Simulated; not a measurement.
# BeCd2F3: what a guessed cell relaxes into, part 2 of 4

Where does this trial cell of BeCd2F3 go when cell and atoms are let free?

DFT PBE, scalar-relativistic, plane waves, PAW.

## Step 4: A loose first relaxation

The input, input.yaml:

```yaml
crystal:
  lattice:
    - [3.60310011, 0.0, 0.0]
    - [-1.80155005, 3.12037622, 0.0]
    - [0.0, 0.0, 10.59311431]
  atoms:
    - { symbol: Be, position: [0.0, 0.0, 0.5] }
    - { symbol: Cd, position: [0.0, 0.0, 0.83333333] }
    - { symbol: Cd, position: [0.0, 0.0, 0.16666667] }
    - { symbol: F, position: [0.33333333, 0.66666667, 0.0] }
    - { symbol: F, position: [0.33333333, 0.66666667, 0.33333333] }
    - { symbol: F, position: [0.33333333, 0.66666667, 0.66666667] }
basis:
  ecutwfc: 420
kpoints:
  mp_grid: { grid: [6, 6, 2] }
hamiltonian:
  xc: pbe
scf:
  occupations: { method: gaussian, width: 0.1 }
  lower_state_search: "off"
output:
  forces: true
  stress: true
  eigenvalues: true
relax:
  adjacent_minimum: "off"
  f_tol: 0.04
  max_steps: 70
  cell: { stress_tol: 0.4 }
```

The run is started by

```
$ dft run input.yaml --threads 1 --pin off --max-ram 2560MiB --backend cpu --events-out ev --progress --plain --runs-dir out
```

The program printed:

```text
Warning: RAYON_NUM_THREADS=1 ignored (pool sized by the plan → 1); use --threads N
Engine: dft, x86_64-unknown-linux-gnu
Pseudopotentials: kind: paw
Pseudopotential: Be, paw, valence charge 2, recommended cutoff 420 eV (normal), Be.paw
Pseudopotential: Cd, paw, valence charge 20, recommended cutoff 420 eV (normal), Cd.paw
Pseudopotential: F, paw, valence charge 7, recommended cutoff 420 eV (normal), F.paw
Functional definition: PBE
  parameter kappa = 0.804
  parameter beta = 0.06672455060314922
  exchange = pbe_x(kappa = kappa, mu = beta*pi^2/3)
  correlation = pbe_c(beta = beta)
Crystal: 6 atoms, lattice volume = 119.099 Å³
Basis set: ecut = 420 eV, 2303 PW (Γ), exchange–correlation on 50×50×144 points (8 copies of the dense FFT grid, shifted against one another)
Bands: 38, of which v1, the nominal top of the filled ones, is band 32 counted from 1 (31 counted from 0)
Symmetry: 12 space group operations
Space group: P-6m2 (ITA 187), of the structure as read, at distance tolerance 4.9e-5 Å
k-points: 14 of 72 (time reversal used)
Non-local potential: Be, projectors of the file, l = 0: 2, l = 1: 2, l = 2: 1
Non-local potential: Cd, projectors of the file, l = 0: 3, l = 1: 2, l = 2: 2, l = 3: 1
Non-local potential: F, projectors of the file, l = 0: 2, l = 1: 2, l = 2: 1
PAW form: soft (Blöchl's): semilocal exchange-correlation on the pseudo side does not see the compensation charge
PAW one-centre angular grid: Be, 110 points (default); XC on 64 Gauss nodes
PAW one-centre angular grid: Cd, 590 points (default); XC on 64 Gauss nodes
PAW one-centre angular grid: F, 110 points (default); XC on 64 Gauss nodes
Initial density: superposition of atomic densities (neutral atoms: chi_scale 0, normalization atom), corrected by the library's trained network
Initial wavefunctions: pseudopotential atomic-orbital guess
Functional: x = pbe(κ = 0.804, μ = 0.2195149727645171), c = pbe(β = 0.06672455060314922)
SCF iter   1: F=—  HF=-19022.847814 eV  |F-HF|=—  |Δ(HF+E_count)|=         —  Δρ=6.71e-3  dr2=2.15e-1  ethr=1.77e-3  ⟨swp⟩=6.9  Hψ=2057  notcnv=0  defer=2
preconditioner: auto → LDOS  [insulator: Δε(μ)=0.147 eV  Ē_g=11.322 eV  σ=0.100 eV  W_gap=0.57  n_scr=38 (ndim 8)  ℏωp=23.3 eV  f_vac=0.056  D(μ)=3.28/eV (n_scr^D=24)  ε∞_Penn≈5.2  β→1.0]
SCF iter   2: F=—  HF=-19022.833423 eV  |F-HF|=—  |Δ(HF+E_count)|=   1.44e-2  Δρ=3.08e-3  dr2=2.26e-2  ethr=3.42e-4  ⟨swp⟩=1.3  Hψ=648  notcnv=0  defer=8
SCF iter   3: F=—  HF=-19022.833527 eV  |F-HF|=—  |Δ(HF+E_count)|=   1.05e-4  Δρ=2.61e-3  dr2=9.90e-3  ethr=3.59e-5  ⟨swp⟩=2.2  Hψ=882  notcnv=0  defer=8
SCF iter   4: F=—  HF=-19022.830971 eV  |F-HF|=—  |Δ(HF+E_count)|=   2.56e-3  Δρ=4.69e-4  dr2=1.82e-4  ethr=1.57e-5  ⟨swp⟩=2.4  Hψ=918  notcnv=0  defer=8
SCF iter   5: F=—  HF=-19022.831002 eV  |F-HF|=—  |Δ(HF+E_count)|=   3.04e-5  Δρ=1.57e-4  dr2=3.26e-5  ethr=2.90e-7  ⟨swp⟩=2.0  Hψ=925  notcnv=0  defer=8
SCF iter   6: F=—  HF=-19022.831177 eV  |F-HF|=—  |Δ(HF+E_count)|=   1.75e-4  Δρ=3.61e-5  dr2=1.97e-6  ethr=5.18e-8  ⟨swp⟩=2.4  Hψ=915  notcnv=0  defer=11
SCF iter   7: F=—  HF=-19022.831178 eV  |F-HF|=—  |Δ(HF+E_count)|=   1.60e-6  Δρ=1.04e-5  dr2=1.74e-7  ethr=3.12e-9  ⟨swp⟩=2.2  Hψ=790  notcnv=0  defer=11
SCF iter   8: F=-19022.831178 eV  HF=-19022.831178 eV  |F-HF|=4.02e-9  |Δ(HF+E_count)|=   5.16e-8  Δρ=2.37e-6  dr2=1.13e-8  ethr=1.59e-10  ⟨swp⟩=8.6  Hψ=1903  notcnv=0
SCF 1 converged in 8 iterations: F = -19022.831178 eV  dr2 = 1.13e-8
relax step   1: F+E_penalty+E_count = -19022.83117824 eV  Δ(F+E_penalty+E_count) = +0.000e0 eV  max|allowed force component| = 2.881e-1 eV/Å  Δτ_max = 0.0000 Å  P = -8.603 GPa  Ω = 119.099 Å³  (8 SCF iters, dr2 threshold 1.00e-7 eV, accepted)
[... from here on, the SCF cycles and remarks between the steps are left out ...]
relax step   2: F+E_penalty+E_count = -19023.65338037 eV  Δ(F+E_penalty+E_count) = -8.222e-1 eV  max|allowed force component| = 5.609e-1 eV/Å  Δτ_max = 0.0615 Å  P = -5.224 GPa  Ω = 102.838 Å³  energy of the carried Pulay correction = +3.672e-2 eV  (9 SCF iters, dr2 threshold 6.00e-7 eV, accepted)
relax step   3: F+E_penalty+E_count = -19024.31218329 eV  Δ(F+E_penalty+E_count) = -6.588e-1 eV  max|allowed force component| = 1.567e0 eV/Å  Δτ_max = 0.1952 Å  P = -1.500 GPa  Ω = 91.435 Å³  energy of the carried Pulay correction = +6.586e-2 eV  (10 SCF iters, dr2 threshold 6.00e-7 eV, accepted)
relax step   4: F+E_penalty+E_count = -19025.05441541 eV  Δ(F+E_penalty+E_count) = -7.422e-1 eV  max|allowed force component| = 1.854e0 eV/Å  Δτ_max = 0.1948 Å  P = -1.265 GPa  Ω = 88.216 Å³  energy of the carried Pulay correction = +7.467e-2 eV  (11 SCF iters, dr2 threshold 6.00e-7 eV, accepted)
relax step   5: F+E_penalty+E_count = -19025.69432076 eV  Δ(F+E_penalty+E_count) = -6.399e-1 eV  max|allowed force component| = 1.893e-1 eV/Å  Δτ_max = 0.1955 Å  P = -0.327 GPa  Ω = 86.583 Å³  energy of the carried Pulay correction = +7.925e-2 eV  (10 SCF iters, dr2 threshold 6.00e-7 eV, accepted)
relax step   6: F+E_penalty+E_count = -19026.35743855 eV  Δ(F+E_penalty+E_count) = -6.631e-1 eV  max|allowed force component| = 1.273e-1 eV/Å  Δτ_max = 0.0558 Å  P = -1.025 GPa  Ω = 85.654 Å³  energy of the carried Pulay correction = +8.188e-2 eV  (9 SCF iters, dr2 threshold 6.00e-7 eV, accepted)
relax step   7: F+E_penalty+E_count = -19027.02975575 eV  Δ(F+E_penalty+E_count) = -6.723e-1 eV  max|allowed force component| = 2.201e-1 eV/Å  Δτ_max = 0.0466 Å  P = +0.844 GPa  Ω = 82.054 Å³  energy of the carried Pulay correction = +9.232e-2 eV  (11 SCF iters, dr2 threshold 6.00e-7 eV, accepted)
relax step   8: F+E_penalty+E_count = -19027.36601248 eV  Δ(F+E_penalty+E_count) = -3.363e-1 eV  max|allowed force component| = 2.042e-1 eV/Å  Δτ_max = 0.0599 Å  P = +2.214 GPa  Ω = 81.258 Å³  energy of the carried Pulay correction = +9.468e-2 eV  (9 SCF iters, dr2 threshold 6.00e-7 eV, accepted)
relax step   9: F+E_penalty+E_count = -19027.49411768 eV  Δ(F+E_penalty+E_count) = -1.281e-1 eV  max|allowed force component| = 1.175e-1 eV/Å  Δτ_max = 0.0502 Å  P = +0.912 GPa  Ω = 83.504 Å³  energy of the carried Pulay correction = +8.807e-2 eV  (9 SCF iters, dr2 threshold 6.00e-7 eV, accepted)
relax step  10: F+E_penalty+E_count = -19027.50384517 eV  Δ(F+E_penalty+E_count) = -9.727e-3 eV  max|allowed force component| = 1.517e-2 eV/Å  Δτ_max = 0.0509 Å  P = -0.483 GPa  Ω = 86.002 Å³  energy of the carried Pulay correction = +8.089e-2 eV  (10 SCF iters, dr2 threshold 6.00e-7 eV, accepted)
relax step  11: F+E_penalty+E_count = -19027.50728214 eV  Δ(F+E_penalty+E_count) = -3.437e-3 eV  max|allowed force component| = 1.427e-2 eV/Å  Δτ_max = 0.0069 Å  P = +0.065 GPa  Ω = 85.288 Å³  energy of the carried Pulay correction = +8.293e-2 eV  (8 SCF iters, dr2 threshold 6.00e-7 eV, accepted)
relax step  12: F+E_penalty+E_count = -19027.57559253 eV  Δ(F+E_penalty+E_count) = -6.831e-2 eV  max|allowed force component| = 6.149e-2 eV/Å  Δτ_max = 0.0000 Å  P = +0.945 GPa  Ω = 85.288 Å³  stress off target by 3.31e0 GPa  SCF on the basis re-selected at this cell (its energy is not comparable with the rows above)  (9 SCF iters)
relax step  13: F+E_penalty+E_count = -19027.61181383 eV  Δ(F+E_penalty+E_count) = -3.622e-2 eV  max|allowed force component| = 7.546e-2 eV/Å  Δτ_max = 0.0386 Å  P = +0.252 GPa  Ω = 87.686 Å³  energy of the carried Pulay correction = -6.834e-3 eV  (10 SCF iters, dr2 threshold 6.00e-7 eV, accepted)
relax step  14: F+E_penalty+E_count = -19027.61498073 eV  Δ(F+E_penalty+E_count) = -3.167e-3 eV  max|allowed force component| = 4.983e-2 eV/Å  Δτ_max = 0.0562 Å  P = -0.101 GPa  Ω = 90.442 Å³  energy of the carried Pulay correction = -1.443e-2 eV  (10 SCF iters, dr2 threshold 6.00e-7 eV, accepted)
relax step  15: F+E_penalty+E_count = -19027.61732017 eV  Δ(F+E_penalty+E_count) = -2.339e-3 eV  max|allowed force component| = 2.532e-2 eV/Å  Δτ_max = 0.0122 Å  P = -0.053 GPa  Ω = 89.911 Å³  energy of the carried Pulay correction = -1.303e-2 eV  (9 SCF iters, dr2 threshold 1.55e-7 eV, accepted)
relax step  16: F+E_penalty+E_count = -19027.64522939 eV  Δ(F+E_penalty+E_count) = -2.791e-2 eV  max|allowed force component| = 3.677e-2 eV/Å  Δτ_max = 0.0000 Å  P = +0.465 GPa  Ω = 89.911 Å³  stress off target by 8.55e-1 GPa  SCF on the basis re-selected at this cell (its energy is not comparable with the rows above)  (8 SCF iters)
relax step  17: F+E_penalty+E_count = -19027.64810827 eV  Δ(F+E_penalty+E_count) = -2.879e-3 eV  max|allowed force component| = 2.562e-2 eV/Å  Δτ_max = 0.0235 Å  P = +0.168 GPa  Ω = 91.561 Å³  energy of the carried Pulay correction = -4.873e-3 eV  (9 SCF iters, dr2 threshold 6.00e-7 eV, accepted)
relax step  18: F+E_penalty+E_count = -19027.64523475 eV  Δ(F+E_penalty+E_count) = +2.874e-3 eV  max|allowed force component| = 1.550e-2 eV/Å  Δτ_max = 0.0314 Å  P = +0.034 GPa  Ω = 93.409 Å³  energy of the carried Pulay correction = -1.130e-2 eV  (12 SCF iters, accepted)
relax step  19: F+E_penalty+E_count = -19027.65992815 eV  Δ(F+E_penalty+E_count) = -1.469e-2 eV  max|allowed force component| = 1.103e-2 eV/Å  Δτ_max = 0.0000 Å  P = +0.126 GPa  Ω = 93.409 Å³  stress off target by 4.39e-1 GPa  SCF on the basis re-selected at this cell (its energy is not comparable with the rows above)  (7 SCF iters)
relax step  20: F+E_penalty+E_count = -19027.65868693 eV  Δ(F+E_penalty+E_count) = +1.241e-3 eV  max|allowed force component| = 1.015e-2 eV/Å  Δτ_max = 0.0210 Å  P = +0.041 GPa  Ω = 94.728 Å³  energy of the carried Pulay correction = -3.684e-3 eV  (9 SCF iters, dr2 threshold 4.81e-7 eV, accepted)
relax step  21: F+E_penalty+E_count = -19027.66224796 eV  Δ(F+E_penalty+E_count) = -3.561e-3 eV  max|allowed force component| = 1.145e-2 eV/Å  Δτ_max = 0.0000 Å  P = +0.062 GPa  Ω = 94.728 Å³  stress off target by 1.89e-1 GPa  SCF on the basis re-selected at this cell (its energy is not comparable with the rows above)  (7 SCF iters)
basis re-selected at this cell: Δ(F+E_penalty+E_count) = -3.561e-3 eV, ΔP = +0.021 GPa vs the last step (what re-selecting the basis moved, of the pressure what is left beyond the Pulay correction that the steps carried, after the strain that the cell walked since its last selection, with what the two solves' SCF thresholds leave and, on support functions, any second-order correction that the steps lacked; it is no measure of the basis error at this ecutwfc). This SCF's stress stands 1.89e-1 GPa from its target on what of the cell is left free (relax.cell.stress_tol is 4.00e-1 GPa) and its largest allowed force component is 1.15e-2 eV/Å (relax.f_tol is 4.00e-2 eV/Å): within both
SCF converged after 7 iterations
Free energy (F): -19027.662248 eV
Harris-Foulkes:  -19027.662248 eV  (|F-HF|=5.17e-10)
Internal energy: -19027.644291 eV  (E = F + TS)
E sigma→0 (E₀):  -19027.653269 eV
Entropy (-TS):   -0.017957 eV (-2.993 meV/atom)
Fermi energy:    8.280408 eV
--- Per-component energies (eV) ---
  E_band       = -1100.925542
  E_kinetic    = 1645.983147
  E_local      = -14226.020697  (includes V_loc(G=0)·N_el)
  E_nonlocal   = 288.042644
  E_hartree    = 6618.683485
  E_xc         = -611.856659
  E_vxc        = -769.978632  (∫ρ·V_xc dr)
  E_paw        = -8824.817581  (= ΣΔE_a)
  E_vpaw       = -1276.323119  (= ΣTr[D̂ρ^β])
  E_aug_tail   = 0.006170  (compensation charges beyond the density's cutoff)
  E_ewald      = -3917.664800
  E_smearing   = -0.017957  (= −TS)
  E_closure    = 0.000000  (closes the sum)
  Σ components = -19027.662248   (vs F -19027.662248, Δ=0.00e0)
--- Forces (eV/Å), atoms counted from 1 ---
  atom   1  Be    -0.00000000    -0.00000000     0.00000000
  atom   2  Cd     0.00000000     0.00000000     0.00455668
  atom   3  Cd    -0.00000000     0.00000000    -0.00455668
  atom   4  F      0.00000000     0.00000000    -0.00000000
  atom   5  F      0.00000000     0.00000000     0.01145448
  atom   6  F      0.00000000     0.00000000    -0.01145448
  max |Σ_I F_I| component: 8.67e-17 eV/Å
--- Stress (GPa, compression-positive) ---
       -0.001256      -0.000000      -0.000000
       -0.000000      -0.001256      -0.000000
       -0.000000      -0.000000       0.188551
  P = ⅓ Tr σ = 0.0620 GPa (0.620 kbar)
--- Band table (eV; the first three rows and the last of 14) ---
  k-point 0: bands = ["-94.3739", "-94.3739", "-55.4108", "-55.4108", "-55.4107", "-55.4107", "-55.3722", "-55.3719", "-18.5973", "-17.4829", "-14.7577", "-1.5142", "-1.4461", "-1.0093", "-0.7059", "-0.7059", "-0.6915", "-0.6915", "0.2704", "0.2704", "0.3004", "0.3004", "0.8843", "1.3460", "1.3460", "2.1213", "2.1213", "2.3922", "2.5492", "4.7809", "5.3279", "5.3279", "8.2180", "9.6943", "10.9185", "12.4064", "15.6003", "16.2754"]
[... 3 lines left out ...]
--- Relaxed structure (17 steps of the walk, 17 accepted, 4 SCFs on fresh bases) ---
  F+E_penalty+E_count = -19027.66224796 eV   max|allowed force component| = 1.145e-2 eV/Å   (the final SCF, on the basis selected at the relaxed cell)
  cell:  # Å, volume = 94.7277 Å³
    - [2.8235783056164703, -2.2622099361640024e-9, 0.0]
    - [-1.4117891508491038, 2.4452905433695897, 0.0]
    - [0.0, 0.0, 13.719763032358362]
  atoms:
    - { symbol: Be, position: [-1.850371700815423e-17, -9.251858607474689e-18, 0.49999999999999994] }
    - { symbol: Cd, position: [-1.850371700815423e-17, -9.251858607474686e-18, 0.8567659691212164] }
    - { symbol: Cd, position: [-1.8503717008154234e-17, -9.251858607474686e-18, 0.14323403087878328] }
    - { symbol: F, position: [0.33333333333333337, 0.6666666666666666, 1.0917302348244657e-18] }
    - { symbol: F, position: [0.33333333333333337, 0.6666666666666666, 0.42260346966947565] }
    - { symbol: F, position: [0.33333333333333337, 0.6666666666666666, 0.5773965303305242] }
```

It took 64 s on 1 thread of AMD EPYC 9R14 (Zen 4), shared host; peak memory 0.42 GiB.

Step by step:

```
step  E - E(step 1) (eV/cell)  largest force component (eV/Å)  pressure (GPa)  volume (Å³)
   1                   0.0000                          0.2881           -8.60       119.10
   2                  -0.8222                          0.5609           -5.22       102.84
   3                  -1.4810                          1.5672           -1.50        91.44
   4                  -2.2232                          1.8536           -1.27        88.22
   5                  -2.8631                          0.1893           -0.33        86.58
   6                  -3.5263                          0.1273           -1.02        85.65
   7                  -4.1986                          0.2201            0.84        82.05
   8                  -4.5348                          0.2042            2.21        81.26
   9                  -4.6629                          0.1175            0.91        83.50
  10                  -4.6727                          0.0152           -0.48        86.00
  11                  -4.6761                          0.0143            0.07        85.29
  12                  -4.7444                          0.0615            0.95        85.29
  13                  -4.7806                          0.0755            0.25        87.69
  14                  -4.7838                          0.0498           -0.10        90.44
  15                  -4.7861                          0.0253           -0.05        89.91
  16                  -4.8141                          0.0368            0.47        89.91
  17                  -4.8169                          0.0256            0.17        91.56
  18                  -4.8141                          0.0155            0.03        93.41
  19                  -4.8288                          0.0110            0.13        93.41
  20                  -4.8275                          0.0102            0.04        94.73
  21                  -4.8311                          0.0115            0.06        94.73
```

Step 1 is the start. Steps 12, 16, 19, 21 each repeat the geometry before them on a plane-wave basis chosen anew, so the energy can jump there without any move. The walk judges its steps with a correction for the finite basis (Pulay term) that this column leaves out, so accepted steps can climb here and lower ones be refused.

|  | before | after | change |
| --- | --- | --- | --- |
| a (Å) | 3.603 | 2.824 | -21.6 % |
| b (Å) | 3.603 | 2.824 | -21.6 % |
| c (Å) | 10.593 | 13.720 | +29.5 % |
| volume (Å³/atom) | 19.85 | 15.79 | -20.5 % |
| shortest distance (Å) | 2.728 | 1.946 | -28.7 % |
| space group (0.01 Å) | P-6m2 | P-6m2 | same |

The run keeps the 12 symmetry operations of the start, so it could not have lowered the symmetry.

## Step 5: Spin check on a coarse mesh

The input, input.yaml:

```yaml
crystal:
  lattice:
    - [2.8235783056, 0.0, 0.0]
    - [-1.4117891528, 2.4452905422, 0.0]
    - [0.0, 0.0, 13.7197630324]
  atoms:
    - { symbol: Be, position: [0.0, 0.0, 0.5] }
    - { symbol: Cd, position: [0.0, 0.0, 0.8567659691] }
    - { symbol: Cd, position: [0.0, 0.0, 0.1432340309] }
    - { symbol: F, position: [0.3333333333, 0.6666666667, 0.0], spin: 1.0 }
    - { symbol: F, position: [0.3333333333, 0.6666666667, 0.4226034697], spin: 1.0 }
    - { symbol: F, position: [0.3333333333, 0.6666666667, 0.5773965303], spin: 1.0 }
basis:
  ecutwfc: 420
kpoints:
  mp_grid: { grid: [6, 6, 2] }
hamiltonian:
  xc: pbe
scf:
  occupations: { method: gaussian, width: 0.1 }
  lower_state_search: "off"
output:
  forces: true
  stress: true
  eigenvalues: true
  populations: true
magnetization:
  spin_polarized: true
```

The run is started by

```
$ dft run input.yaml --threads 1 --pin off --max-ram 2560MiB --backend cpu --events-out ev --progress --plain --runs-dir out
```

The program printed, shortened:

```text
[...]
SCF converged after 27 iterations
Magnetization: -0.0003 μB (31.4999 up, 31.5001 down)
Absolute magnetization: 0.0003 μB (∫|ρ↑−ρ↓|, with the PAW one-centre terms)
Spin contamination: 0.0000 ħ² per cell (⟨S²⟩ above its minimum at these occupations)
[...]
        0.000000      -0.001247       0.000000
        0.000000       0.000000       0.188504
  P = ⅓ Tr σ = 0.0620 GPa (0.620 kbar)
--- Band table (eV; the first three rows and the last of 28) ---
[...]
--- Löwdin populations: 6 sites ---
  site symbol       q [e]    m [muB]
     0     Be      0.4423     0.0000
     1     Cd     19.3092    -0.0001
     2     Cd     19.3092    -0.0001
     3      F      7.7660    -0.0000
     4      F      7.6809    -0.0000
     5      F      7.6809    -0.0000
  spilling = 0.012881 (of n_electrons = 63.000000)
```

It took 15 s on 1 thread of AMD EPYC 9R14 (Zen 4), shared host; peak memory 0.41 GiB.

Site by site:

```csv
atom,Löwdin electrons
Be1,0.44
Cd2,19.31
Cd3,19.31
F4,7.77
F5,7.68
F6,7.68
```

The Löwdin counts miss 0.81 of the 63 electrons, which the atomic orbitals do not span, so they are no charges.

The same cell is solved with trial moments on F. The largest site moment that stays is 0.00 μB and the cell's total 0.00 μB. The workflow keeps spin only above 0.25 μB on a site, so the next run goes without spin.

(Continued in part 3 of 4.)
